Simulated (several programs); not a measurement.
**What each method gives for SnOS (Janus 1T monolayer)**

SnOS (Janus 1T monolayer), relaxed with r2SCAN in the unnamed code, was computed with several methods. In-plane lattice: a = 3.427 Å, b = 3.427 Å, γ = 120.0°; thickness between the outer nuclei 2.44 Å. Around Sn lie 3 O at 2.18 Å and 3 S at 2.50 Å; around O lie 3 Sn at 2.18 Å; around S lie 3 Sn at 2.50 Å. The calculation is spin-unpolarised, and the structure need not be a phase that has been made.

```xyz
3
Lattice="3.4273 0.0000 0.0000 -1.7136 2.9681 0.0000 0.0000 0.0000 29.1108" Properties=species:S:1:pos:R:3 pbc="T T F"
Sn    0.0000    0.0000    9.2000
O     0.0000    1.9787   10.1210
S     1.7136    0.9894    7.6789
```
Periodic in the plane only; c spans the vacuum.

Gaps and times are for a single point on this cell. PM6 (MOPAC), PM7 (MOPAC), GFN1-xTB (tblite), GFN2-xTB (tblite) treat a cluster of cells at its zone centre, which samples few k points: where these miss a band edge, the gap comes out too large for that reason alone. Gaps from k meshes are read at a limited set of points (mesh, symmetry points, PBE's band edges), so each method's own least gap may be somewhat smaller. xTB and the PM methods were fitted mostly to molecules, and can miss a solid's gap by electronvolts. Minimal bases can be far off for gaps. Times of the plane-wave ladder aren't listed, since it ran on unlike processors and cards. GLLB-SC's gap includes the derivative discontinuity. d marks a direct gap, i an indirect one (no mark: not told apart).

```csv
method,kind,gap (eV),atoms computed,processor time
PM7 (MOPAC),semi-empirical,6.66,cluster,–
PM6 (MOPAC),semi-empirical,5.97,cluster,–
GFN1-xTB (tblite),tight binding,1.46,cluster,–
GFN2-xTB (tblite),tight binding,1.03,cluster,–
light PBE (260 eV and a coarse mesh),light plane-wave,0.86 d,3,4.1 s
PBE/single zeta (GPAW),small basis,0.96 d,3,–
LDA,semilocal,0.76 d,3,–
PBE,semilocal,0.91 d,3,–
PBE+SOC,semilocal,0.87 d,3,–
r2SCAN,semilocal,1.27 d,3,–
GLLB-SC (GPAW),model potential,1.98,3,–
r2SCAN0,hybrid,2.75 d,3,–
PBE0,hybrid,2.50 d,3,–
HSE06,hybrid,1.80 d,3,–
HSE06+SOC,hybrid,1.75 d,3,–
Hartree-Fock,exact exchange,7.88 d,3,–
```

Against HSE06 (1.80 eV) and with closed or daggered gaps left aside, the nearest gap at the points sampled is that of HSE06+SOC (-0.05 eV) and the farthest that of Hartree-Fock (+6.08 eV). HSE06 is only a yardstick of convenience, and nearness to it can be luck.

Only the rows marked +SOC include spin-orbit coupling.
